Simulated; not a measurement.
# LiNO3: the cost of one run

Program: an electronic-structure code. Level of theory: DFT PBE, scalar-relativistic, plane waves, PAW. These are calculated values, not measurements.

## 1. The system as given

Symmetry: R-3c, No. 167, trigonal system. Conventional cell: a = 4.655 Å, b = 4.655 Å, c = 14.836 Å, α = 90.00°, β = 90.00°, γ = 120.00°. Li (site symmetry -3) is surrounded by 6 O at 2.12 Å. Around N (site symmetry 32) lie 3 O at 1.26 Å. O (site symmetry 2) is surrounded by 1 N at 1.26 Å.

Coordinates:

```
CELL_PARAMETERS angstrom
2.32750 1.34378 4.94517
-2.32750 1.34378 4.94517
0.00000 -2.68757 4.94517
ATOMIC_POSITIONS crystal
Li 0.00000 0.00000 0.00000
Li 0.50000 0.50000 0.50000
N 0.25000 0.25000 0.25000
N 0.75000 0.75000 0.75000
O 0.52023 0.97977 0.25000
O 0.25000 0.52023 0.97977
O 0.97977 0.25000 0.52023
O 0.47977 0.02023 0.75000
O 0.75000 0.47977 0.02023
O 0.02023 0.75000 0.47977
```

Source of the structure: the Materials Project (structure only).

(A quick probe on a coarse mesh, which set the mesh and smearing, is not shown.)

## 3. The relaxation

File input.yaml:

```yaml
crystal:
  lattice:
    - [2.3275013255, 1.3437835168, 4.9451726268]
    - [-2.3275013255, 1.3437835168, 4.9451726268]
    - [0.0, -2.6875670336, 4.9451726268]
  atoms:
    - { symbol: Li, position: [0.0, 0.0, 0.0] }
    - { symbol: Li, position: [0.5, 0.5, 0.5] }
    - { symbol: "N", position: [0.25, 0.25, 0.25] }
    - { symbol: "N", position: [0.75, 0.75, 0.75] }
    - { symbol: O, position: [0.52022679, 0.97977321, 0.25] }
    - { symbol: O, position: [0.25, 0.52022679, 0.97977321] }
    - { symbol: O, position: [0.97977321, 0.25, 0.52022679] }
    - { symbol: O, position: [0.47977321, 0.02022679, 0.75] }
    - { symbol: O, position: [0.75, 0.47977321, 0.02022679] }
    - { symbol: O, position: [0.02022679, 0.75, 0.47977321] }
basis:
  ecutwfc: 420
kpoints:
  mp_grid: { grid: [3, 3, 3] }
hamiltonian:
  xc: pbe
scf:
  occupations: { method: gaussian, width: 0.02 }
output:
  forces: true
  stress: true
  eigenvalues: true
  write_density: true
  write_potential: true
  elf: true
  volumetric_format: npy
relax:
  adjacent_minimum: "off"
  f_tol: 0.005
  max_steps: 80
  cell: { stress_tol: 0.05 }
```

Started as:

```sh
> dft run input.yaml --threads 1 --pin off --max-ram 2560MiB --backend cpu --events-out ev --progress --plain --runs-dir out
```

Q: Estimate wall time and peak memory on 1 thread of AMD EPYC (Zen 3), shared host.

About 59 s, with a peak of 0.38 GiB.
